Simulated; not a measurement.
# TiP: a trial structure relaxed, part 2 of 3

The task: take a trial cell of TiP to zero force and stress.

DFT PBE+D3(BJ), scalar-relativistic, plane waves, PAW.

### Step 3. Coarse relaxation

Input file input.yaml:

```yaml
crystal:
  lattice:
    - [4.52235551, 0.0, 0.0]
    - [-2.2611772, 3.91647442, 0.0]
    - [0.0, 0.0, 18.0]
  atoms:
    - { symbol: Ti, position: [0.0, 0.0, 0.395] }
    - { symbol: Ti, position: [0.66666667, 0.33333333, 0.605] }
    - { symbol: P, position: [0.66666667, 0.33333333, 0.395] }
    - { symbol: P, position: [0.0, 0.0, 0.605] }
  periodic: [true, true, false]
basis:
  ecutwfc: 420
kpoints:
  mp_grid: { grid: [6, 6, 1] }
hamiltonian:
  xc: pbe
  dispersion: d3bj
scf:
  occupations: { method: gaussian, width: 0.1 }
  lower_state_search: "off"
output:
  forces: true
  stress: true
  eigenvalues: true
relax:
  adjacent_minimum: "off"
  f_tol: 0.04
  max_steps: 70
  cell: { stress_2d_tol: 0.16 }
```

Command:

```bash
$ dft run input.yaml --threads 1 --pin off --max-ram 2560MiB --backend cpu --events-out ev --progress --plain --runs-dir out
```

The program printed:

```text
Warning: crystal.periodic: the lattice vector that does not repeat stood 0.000° off the slab's normal, 18.000 Å along it as the deck builds it. The run solves the slab on a vector along the normal, 31.360 Å long, with every atom where it was (on the deck's vector they left 14.22 Å outside them, and the widest stretch free of ions among them is 3.78 Å). A fractional position that the run reports is one of the run's cell, which starts as this one, and not of the deck's: it goes into a deck with that cell's vectors. The slab on that cell runs as it stands in a deck that lists each atom with its symbol and moment, types crystal.periodic and leaves out crystal.checkpoint, crystal.saddle_side, crystal.structure_sha256, crystal.space_group, crystal.setting, crystal.reduce_to_primitive, crystal.supercell, crystal.defects and each atom's wyckoff. Where those keys changed the vectors of the plane, lay the indices of each lattice_plane and lattice_line anew on these rows. Along the normal they count this vector already. An outside_sphere can name other atoms there (type this run's as sites). In the order of the run's atom list the slab is: crystal.lattice: [[4.52235551, 0.0, 0.0], [-2.2611772, 3.91647442, 0.0], [0.0, -0.0, 31.36]]; position: [0.0, 0.0, 0.22672193877551017]; position: [0.6666666699999999, 0.33333333, 0.3472576530612244]; position: [0.6666666699999999, 0.33333333, 0.22672193877551017]; position: [0.0, 0.0, 0.3472576530612244];
Warning: the atoms were moved onto the symmetric positions of the space group found under crystal.symmetry.tolerance 1.0e-5 (fractional; no operation is sought that the atoms, as they stand in a round, miss by more than twice it, and no atom is moved by as much as it), and the run uses the moved positions. Before a round's move an operation carried an atom to 2.26e-8 Å from where it should land, the largest such distance. Atom 1 (counting from 0) moved farthest, by 2.61e-8 Å; the longest move in fractions of the cell, of whichever atom, is 4.7e-4 of the tolerance, in 1 round. To run the atoms as typed, lower crystal.symmetry.tolerance until the operations that they miss are no longer found, or set crystal.symmetry.detect: false (a key that needs symmetry detection or time reversal refuses this as the deck is read). The cell that the run holds for the slab and the positions used, fractions of it, in the order of the run's atom list, to be typed as slab_cell_height_set says: crystal.lattice: [[4.522355315661299, -3.2042939936428574e-7, 0.0], [-2.2611773803306496, 3.9164747485169786, 0.0], [0.0, 0.0, 31.36]]; position: [-2.3129646415289146e-17, 5.782411593482529e-17, 0.22672193877551017]; position: [0.6666666666666666, 0.33333333333333337, 0.3472576530612244]; position: [0.6666666666666666, 0.33333333333333337, 0.22672193877551017]; position: [-2.3129646415289146e-17, 5.782411593482529e-17, 0.3472576530612244]; The lattice was moved too: crystal.lattice misses the space group found at crystal.symmetry.tolerance 1.0e-5 in a digit that the deck types, which is why this is a warning: making the lattice exact moves one of its numbers by a whole unit of that number's last typed decimal, or more. The operation that it misses by the most changes a squared length by the fraction 2.91e-7. The run uses the lattice that is a stretch of the typed one, with no rotation, onto the one that keeps every operation to a double's rounding (on a very oblique basis the stretch itself rounds by more); the deck's lattice vector that moved farthest moved by 3.75e-7 Å. To run the lattice as typed, set crystal.symmetry.tolerance under 7.15e-9, the least fraction by which an operation that the lattice misses changes a squared length (the same key also sets how far an atom may lie from its image, so lowering it can lose operations that the atoms keep only within it), or set crystal.symmetry.detect: false, as for the atoms. crystal.lattice made exact, in Å and degrees: [[4.522355315661299, -3.2042939936428574e-7, 0.0], [-2.2611773803306496, 3.9164747485169786, 0.0], [0.0, 0.0, 31.36]]. It is of the cell that the run set for the slab: pasted over the deck's crystal.lattice together with the atoms' positions on it (this notice's atoms.positions_frac where the atoms moved, else slab_cell_height_set's deck.positions_frac) it runs the same cell (given as lengths and angles, that cell in the form's own orientation, a rigid turn of the misfit's size from the one run here, for which a checkpoint.post_process_only pass over this run's state can be refused: where this run relaxes nothing, give such a pass this deck's own crystal.lattice, as typed; behind a relaxation, as crystal.lattice, the state's own cell, identity.cell in its checkpoint.json), and a matrix so pasted ends this notice, except on a very skew basis of the lattice, where the rounding of the pasted numbers themselves can read as a misfit: the cell is then moved again, and that move is told again. The lattice as run is in this notice's lattice.as_run_ang field (Run.prep()["deck_notices"] in Python, the deck_notice line of an events file, deck_notices of dft run --dry-run=json, or deck_notices in record.json in the deck's checkpoint.write directory).
Warning: RAYON_NUM_THREADS=1 ignored (pool sized by the plan → 1); use --threads N
crystal.periodic: the lattice vector that does not repeat stood 0.000° off the slab's normal, 18.000 Å along it as the deck builds it. The run solves the slab on a vector along the normal, 31.360 Å long, with every atom where it was (on the deck's vector they left 14.22 Å outside them, and the widest stretch free of ions among them is 3.78 Å). A fractional position that the run reports is one of the run's cell, which starts as this one, and not of the deck's: it goes into a deck with that cell's vectors. The slab on that cell runs as it stands in a deck that lists each atom with its symbol and moment, types crystal.periodic and leaves out crystal.checkpoint, crystal.saddle_side, crystal.structure_sha256, crystal.space_group, crystal.setting, crystal.reduce_to_primitive, crystal.supercell, crystal.defects and each atom's wyckoff. Where those keys changed the vectors of the plane, lay the indices of each lattice_plane and lattice_line anew on these rows. Along the normal they count this vector already. An outside_sphere can name other atoms there (type this run's as sites). In the order of the run's atom list the slab is: crystal.lattice: [[4.52235551, 0.0, 0.0], [-2.2611772, 3.91647442, 0.0], [0.0, -0.0, 31.36]]; position: [0.0, 0.0, 0.22672193877551017]; position: [0.6666666699999999, 0.33333333, 0.3472576530612244]; position: [0.6666666699999999, 0.33333333, 0.22672193877551017]; position: [0.0, 0.0, 0.3472576530612244];
Engine: dft, x86_64-unknown-linux-gnu
Pseudopotentials: kind: paw
Pseudopotential: Ti, paw, valence charge 12, recommended cutoff 420 eV (normal), Ti.paw
Pseudopotential: P, paw, valence charge 5, recommended cutoff 420 eV (normal), P.paw
Functional definition: PBE
  parameter kappa = 0.804
  parameter beta = 0.06672455060314922
  exchange = pbe_x(kappa = kappa, mu = beta*pi^2/3)
  correlation = pbe_c(beta = beta)
Crystal: 4 atoms, lattice volume = 555.439 Å³
Basis set: ecut = 420 eV, 10803 PW (Γ), exchange–correlation on 64×64×432 points (8 copies of the dense FFT grid, shifted against one another)
Bands: 21, of which v1, the nominal top of the filled ones, is band 17 counted from 1 (16 counted from 0)
Symmetry: 12 space group operations
Space group: P-3m1 (ITA 164), of the structure as read, at distance tolerance 8.2e-5 Å
k-points: 7 of 36
Non-local potential: Ti, projectors of the file, l = 0: 3, l = 1: 2, l = 2: 3, l = 3: 1
Non-local potential: P, projectors of the file, l = 0: 2, l = 1: 2, l = 2: 2
PAW form: soft (Blöchl's): semilocal exchange-correlation on the pseudo side does not see the compensation charge
PAW one-centre angular grid: Ti, 590 points (default); XC on 64 Gauss nodes
PAW one-centre angular grid: P, 110 points (default); XC on 64 Gauss nodes
Initial density: superposition of atomic densities (neutral atoms: chi_scale 0, normalization atom), corrected by the library's trained network
Initial wavefunctions: pseudopotential atomic-orbital guess
Functional: x = pbe(κ = 0.804, μ = 0.2195149727645171), c = pbe(β = 0.06672455060314922)
SCF iter   1: F=—  HF=-6509.253157 eV  |F-HF|=—  |Δ(HF+E_count)|=         —  Δρ=5.50e-3  dr2=2.21e-1  ethr=1.77e-3  ⟨swp⟩=7.9  Hψ=879  notcnv=0
preconditioner: auto → LDOS  [metal: Δε(μ)=0.043 eV  Ē_g=3.907 eV  σ=0.100 eV  W_gap=0.23  n_scr=46 (ndim 8)  ℏωp=6.7 eV  f_vac=0.726  D(μ)=16.03/eV (n_scr^D=124)  β→1.0]
SCF iter   2: F=—  HF=-6509.252175 eV  |F-HF|=—  |Δ(HF+E_count)|=   9.83e-4  Δρ=4.45e-3  dr2=7.93e-2  ethr=6.50e-4  ⟨swp⟩=2.1  Hψ=284  notcnv=0
SCF iter   3: F=—  HF=-6509.233622 eV  |F-HF|=—  |Δ(HF+E_count)|=   1.86e-2  Δρ=1.02e-3  dr2=8.79e-3  ethr=2.33e-4  ⟨swp⟩=2.7  Hψ=260  notcnv=0
SCF iter   4: F=—  HF=-6509.234098 eV  |F-HF|=—  |Δ(HF+E_count)|=   4.76e-4  Δρ=7.37e-4  dr2=5.82e-3  ethr=2.58e-5  ⟨swp⟩=2.0  Hψ=206  notcnv=0
SCF iter   5: F=—  HF=-6509.233517 eV  |F-HF|=—  |Δ(HF+E_count)|=   5.81e-4  Δρ=2.11e-4  dr2=3.40e-4  ethr=1.71e-5  ⟨swp⟩=2.1  Hψ=199  notcnv=0
SCF iter   6: F=—  HF=-6509.233596 eV  |F-HF|=—  |Δ(HF+E_count)|=   7.91e-5  Δρ=8.72e-5  dr2=2.70e-5  ethr=1.00e-6  ⟨swp⟩=3.3  Hψ=320  notcnv=0
SCF iter   7: F=—  HF=-6509.233710 eV  |F-HF|=—  |Δ(HF+E_count)|=   1.14e-4  Δρ=2.79e-5  dr2=5.76e-6  ethr=7.93e-8  ⟨swp⟩=2.9  Hψ=301  notcnv=0
SCF iter   8: F=—  HF=-6509.233712 eV  |F-HF|=—  |Δ(HF+E_count)|=   2.24e-6  Δρ=1.74e-5  dr2=1.25e-6  ethr=1.69e-8  ⟨swp⟩=2.4  Hψ=219  notcnv=0
SCF iter   9: F=-6509.233712 eV  HF=-6509.233712 eV  |F-HF|=1.12e-8  |Δ(HF+E_count)|=   1.22e-7  Δρ=3.56e-6  dr2=7.21e-8  ethr=2.94e-10  ⟨swp⟩=6.6  Hψ=874  notcnv=0
SCF 1 converged in 9 iterations: F = -6509.233712 eV  dr2 = 7.21e-8
relax step   1: F+E_penalty+E_count = -6509.23371199 eV  Δ(F+E_penalty+E_count) = +0.000e0 eV  max|allowed force component| = 1.184e0 eV/Å  Δτ_max = 0.0000 Å  P = -12.171 N/m  Ω = 555.439 Å³  fix = [c, alpha, beta]  reactions: c +0.000 N/m  (9 SCF iters, dr2 threshold 1.00e-7 eV, accepted)
[... from here on, the SCF cycles and remarks between the steps are left out ...]
relax step   2: F+E_penalty+E_count = -6510.41618266 eV  Δ(F+E_penalty+E_count) = -1.182e0 eV  max|allowed force component| = 1.272e0 eV/Å  Δτ_max = 0.1949 Å  P = -10.206 N/m  Ω = 525.468 Å³  energy of the carried Pulay correction = +3.508e-4 eV  fix = [c, alpha, beta]  reactions: c -0.000 N/m  (8 SCF iters, dr2 threshold 4.00e-7 eV, accepted)
relax step   3: F+E_penalty+E_count = -6511.52947386 eV  Δ(F+E_penalty+E_count) = -1.113e0 eV  max|allowed force component| = 1.656e0 eV/Å  Δτ_max = 0.1950 Å  P = -8.005 N/m  Ω = 504.501 Å³  energy of the carried Pulay correction = +6.081e-4 eV  fix = [c, alpha, beta]  reactions: c -0.000 N/m  (10 SCF iters, dr2 threshold 4.00e-7 eV, accepted)
relax step   4: F+E_penalty+E_count = -6512.63918280 eV  Δ(F+E_penalty+E_count) = -1.110e0 eV  max|allowed force component| = 1.819e0 eV/Å  Δτ_max = 0.1950 Å  P = -6.348 N/m  Ω = 491.087 Å³  energy of the carried Pulay correction = +7.782e-4 eV  fix = [c, alpha, beta]  reactions: c -0.000 N/m  (7 SCF iters, dr2 threshold 4.00e-7 eV, accepted)
relax step   5: F+E_penalty+E_count = -6513.57477725 eV  Δ(F+E_penalty+E_count) = -9.356e-1 eV  max|allowed force component| = 1.074e0 eV/Å  Δτ_max = 0.1951 Å  P = -4.859 N/m  Ω = 481.011 Å³  energy of the carried Pulay correction = +9.088e-4 eV  fix = [c, alpha, beta]  reactions: c -0.000 N/m  (8 SCF iters, dr2 threshold 4.00e-7 eV, accepted)
relax step   6: F+E_penalty+E_count = -6513.59736436 eV  Δ(F+E_penalty+E_count) = -2.259e-2 eV  max|allowed force component| = 1.792e0 eV/Å  Δτ_max = 0.1951 Å  P = -1.446 N/m  Ω = 465.990 Å³  energy of the carried Pulay correction = +1.108e-3 eV  fix = [c, alpha, beta]  reactions: c -0.000 N/m  (8 SCF iters, dr2 threshold 4.00e-7 eV, accepted)
relax step   7: F+E_penalty+E_count = -6513.86806791 eV  Δ(F+E_penalty+E_count) = -2.707e-1 eV  max|allowed force component| = 1.720e-1 eV/Å  Δτ_max = 0.0998 Å  P = -1.540 N/m  Ω = 458.132 Å³  energy of the carried Pulay correction = +1.215e-3 eV  fix = [c, alpha, beta]  reactions: c -0.000 N/m  (7 SCF iters, dr2 threshold 4.00e-7 eV, accepted)
relax step   8: F+E_penalty+E_count = -6513.81329498 eV  Δ(F+E_penalty+E_count) = +5.477e-2 eV  max|allowed force component| = 1.510e-1 eV/Å  Δτ_max = 0.0654 Å  P = +3.607 N/m  Ω = 425.314 Å³  energy of the carried Pulay correction = +1.680e-3 eV  fix = [c, alpha, beta]  (7 SCF iters, dr2 threshold 4.00e-7 eV, rejected (line search))
relax step   9: F+E_penalty+E_count = -6513.88685009 eV  Δ(F+E_penalty+E_count) = -1.878e-2 eV  max|allowed force component| = 3.730e-2 eV/Å  Δτ_max = 0.0250 Å  P = -0.219 N/m  Ω = 448.542 Å³  energy of the carried Pulay correction = +1.348e-3 eV  fix = [c, alpha, beta]  reactions: c -0.000 N/m  (9 SCF iters, accepted)
relax step  10: F+E_penalty+E_count = -6513.88709952 eV  Δ(F+E_penalty+E_count) = -2.494e-4 eV  max|allowed force component| = 2.412e-2 eV/Å  Δτ_max = 0.0056 Å  P = +0.067 N/m  Ω = 447.441 Å³  energy of the carried Pulay correction = +1.363e-3 eV  fix = [c, alpha, beta]  reactions: c +0.000 N/m  (6 SCF iters, dr2 threshold 6.31e-8 eV, accepted)
relax step  11: F+E_penalty+E_count = -6513.88521221 eV  Δ(F+E_penalty+E_count) = +1.887e-3 eV  max|allowed force component| = 2.397e-2 eV/Å  Δτ_max = 0.0000 Å  P = +0.071 N/m  Ω = 447.441 Å³  fix = [c, alpha, beta]  reactions: c +0.000 N/m  stress off target by 7.07e-2 N/m on what of the cell is left free  SCF on the basis re-selected at this cell (its energy is not comparable with the rows above)  (7 SCF iters)
basis re-selected at this cell: Δ(F+E_penalty+E_count) = +1.887e-3 eV, ΔP = +0.004 N/m vs the last step (what re-selecting the basis moved, of the pressure what is left beyond the Pulay correction that the steps carried, after the strain that the cell walked since its last selection, with what the two solves' SCF thresholds leave and, on support functions, any second-order correction that the steps lacked; it is no measure of the basis error at this ecutwfc). The dense FFT grid was sized anew with the basis: this SCF ran on 30×30×216 points, the steps before it on 32×32×216, so part of this shift can come from that change (see relax.cell in the input reference). This SCF's stress stands 7.07e-2 N/m from its target on what of the cell is left free (relax.cell.stress_2d_tol is 1.60e-1 N/m) and its largest allowed force component is 2.40e-2 eV/Å (relax.f_tol is 4.00e-2 eV/Å): within both
SCF converged after 7 iterations
Free energy (F): -6513.885212 eV
Harris-Foulkes:  -6513.885212 eV  (|F-HF|=7.92e-10)
Internal energy: -6513.859567 eV  (E = F + TS)
E sigma→0 (E₀):  -6513.872390 eV
Entropy (-TS):   -0.025645 eV (-6.411 meV/atom)
Fermi energy:    -4.395331 eV
--- Per-component energies (eV) ---
  E_band       = -851.212108
  E_kinetic    = 686.753430
  E_local      = -49183.479485  (includes V_loc(G=0)·N_el)
  E_nonlocal   = 85.635981
  E_hartree    = 24141.214010
  E_xc         = -317.973718
  E_vxc        = -365.203421  (∫ρ·V_xc dr)
  E_paw        = -3234.482243  (= ΣΔE_a)
  E_vpaw       = -357.347246  (= ΣTr[D̂ρ^β])
  E_aug_tail   = 0.000259  (compensation charges beyond the density's cutoff)
  E_ewald      = 21309.586958
  E_disp       = -1.114758  (pairwise vdW)
  E_smearing   = -0.025645  (= −TS)
  E_closure    = 0.000000  (closes the sum)
  Σ components = -6513.885212   (vs F -6513.885212, Δ=0.00e0)
--- Forces (eV/Å), atoms counted from 1 ---
  atom   1  Ti    -0.00000000     0.00000000     0.02396939
  atom   2  Ti    -0.00000000    -0.00000000    -0.02396939
  atom   3  P      0.00000000     0.00000000    -0.01525508
  atom   4  P     -0.00000000    -0.00000000     0.01525508
  max |Σ_I F_I| component: 1.85e-17 eV/Å
--- 2D stress c σ (N/m, compression-positive) ---
        0.070710       0.000000      -0.000000
        0.000000       0.070710       0.000000
       -0.000000       0.000000       0.000000
  P = ½ c Tr σ = 0.0707 N/m
--- Band table (eV; the first three rows and the last of 7) ---
  k-point 0: bands = ["-61.5065", "-61.4738", "-37.8294", "-37.8294", "-37.7985", "-37.7566", "-37.7566", "-37.6860", "-15.1744", "-14.3640", "-7.2847", "-7.2847", "-7.2815", "-7.0793", "-7.0793", "-6.9218", "-4.1738", "-4.1738", "-3.4672", "-2.7830", "-2.7830"]
  k-point 1: bands = ["-61.5043", "-61.4755", "-37.8399", "-37.8337", "-37.8128", "-37.7551", "-37.7440", "-37.6845", "-14.9746", "-14.2428", "-7.7532", "-7.4992", "-7.1007", "-7.0140", "-6.9271", "-6.6542", "-4.3060", "-4.1529", "-3.4674", "-2.8376", "-2.8326"]
  k-point 2: bands = ["-61.4988", "-61.4800", "-37.8593", "-37.8416", "-37.8340", "-37.7526", "-37.7228", "-37.6861", "-14.5102", "-14.0114", "-8.2285", "-7.9926", "-6.8668", "-6.6637", "-6.5723", "-6.4047", "-4.5246", "-4.0971", "-3.5835", "-3.3204", "-3.0321"]
  k-point 6: bands = ["-61.4890", "-61.4890", "-37.8586", "-37.8541", "-37.8541", "-37.7536", "-37.6980", "-37.6980", "-13.9833", "-13.9833", "-7.7885", "-7.7885", "-7.4568", "-6.9749", "-6.3270", "-6.3270", "-5.2174", "-4.7276", "-3.8707", "-3.1489", "-3.1489"]
--- Relaxed structure (10 steps of the walk, 9 accepted, 1 SCFs on fresh bases) ---
  F+E_penalty+E_count = -6513.88521221 eV   max|allowed force component| = 2.397e-2 eV/Å   (the final SCF, on the basis selected at the relaxed cell)
  cell:  # Å, volume = 447.4413 Å³
    - [4.058959383546441, -2.8759569435454947e-7, 4.257053197187229e-130]
    - [-2.029479442708043, 3.5151620828782897, -2.560875619937602e-130]
    - [2.9520278225854693e-129, -3.4619076916063973e-130, 31.36]
  atoms:
    - { symbol: Ti, position: [-2.3129646415289146e-17, 5.782411593482529e-17, 0.255252867564314] }
    - { symbol: Ti, position: [0.6666666666666666, 0.33333333333333337, 0.31872672427242055] }
    - { symbol: P, position: [0.6666666666666666, 0.33333333333333337, 0.23994531631031554] }
    - { symbol: P, position: [-2.3129646415289146e-17, 5.782411593482529e-17, 0.334034275526419] }
```

Wall time 58 s (1 thread of Intel Xeon 6975P-C (Granite Rapids), shared host); peak memory 0.69 GiB.

Step by step:

```csv
step,energy from step 1 (eV/cell),largest force component (eV/Å),area (Å²)
1,0.0000,1.1837,17.712
2,-1.1825,1.2723,16.756
3,-2.2958,1.6562,16.087
4,-3.4055,1.8187,15.660
5,-4.3411,1.0742,15.338
6,-4.3637,1.7917,14.859
7,-4.6344,0.1720,14.609
8,-4.5796,0.1510,13.562
9,-4.6531,0.0373,14.303
10,-4.6534,0.0241,14.268
11,-4.6515,0.0240,14.268
```

Step 1 is the start. The plane-wave basis is chosen anew at step 11, where the geometry repeats and the energy can jump. Not accepted: step 8. The program itself set the box along c to 31.4 Å, to cut off the images.

```
                                                before           after
                                 a (Å)           4.522           4.059
                                 b (Å)           4.522           4.059
                                 γ (°)           120.0           120.0
                        area (Å²/atom)            4.43            3.57
thickness between outermost nuclei (Å)            3.78            2.95
                 shortest distance (Å)           2.611           2.392
                           layer group  p-3m1 (No. 72)  p-3m1 (No. 72)
```

### Step 4. Spin check on a coarse mesh

Input file input.yaml:

```yaml
crystal:
  lattice:
    - [4.0589593835, -2.876e-07, 0.0]
    - [-2.0294794427, 3.5151620829, 0.0]
    - [0.0, 0.0, 31.36]
  atoms:
    - { symbol: Ti, position: [0.0, 0.0, 0.2552528676], spin: 1.0 }
    - { symbol: Ti, position: [0.6666666667, 0.3333333333, 0.3187267243], spin: 1.0 }
    - { symbol: P, position: [0.6666666667, 0.3333333333, 0.2399453163] }
    - { symbol: P, position: [0.0, 0.0, 0.3340342755] }
  periodic: [true, true, false]
basis:
  ecutwfc: 420
kpoints:
  mp_grid: { grid: [6, 6, 1] }
hamiltonian:
  xc: pbe
  dispersion: d3bj
scf:
  occupations: { method: gaussian, width: 0.1 }
  lower_state_search: "off"
output:
  forces: true
  stress: true
  eigenvalues: true
  populations: true
magnetization:
  spin_polarized: true
```

Command:

```bash
$ dft run input.yaml --threads 1 --pin off --max-ram 2560MiB --backend cpu --events-out ev --progress --plain --runs-dir out
```

The program printed, cut to the lines that bear on the results:

```text
[...]
SCF converged after 40 iterations
Magnetization: 0.0002 μB (17.0001 up, 16.9999 down)
Absolute magnetization: 0.0002 μB (∫|ρ↑−ρ↓|, with the PAW one-centre terms)
Spin contamination: 0.0000 ħ² per cell (⟨S²⟩ above its minimum at these occupations)
[...]
        0.070702      -0.000000       0.000000
       -0.000000       0.070702       0.000000
        0.000000       0.000000       0.000000
  P = ½ c Tr σ = 0.0707 N/m
--- Band table (eV; the first three rows and the last of 14) ---
[... band rows left out ...]
[...]
--- Löwdin populations: 4 sites ---
  site symbol       q [e]    m [muB]
     0     Ti     11.3316     0.0001
     1     Ti     11.3316     0.0001
     2      P      5.5602    -0.0000
     3      P      5.5602    -0.0000
  spilling = 0.006364 (of n_electrons = 34.000000)
```

Run time: 28 s. Hardware: 1 thread of Intel Xeon 6975P-C (Granite Rapids), shared host; peak memory 0.74 GiB.

Per atom:

| atom | Löwdin electrons |
| --- | --- |
| Ti1 | 11.33 |
| Ti2 | 11.33 |
| P3 | 5.56 |
| P4 | 5.56 |

The Löwdin counts miss 0.22 of the 34 electrons, which the atomic orbitals do not span, so they are no charges.

The same cell is solved with trial moments on Ti. The largest site moment that stays is 0.00 μB and the cell's total 0.00 μB. The workflow keeps spin only above 0.25 μB on a site, so the next run goes without spin.

[end of part 2 of 3]
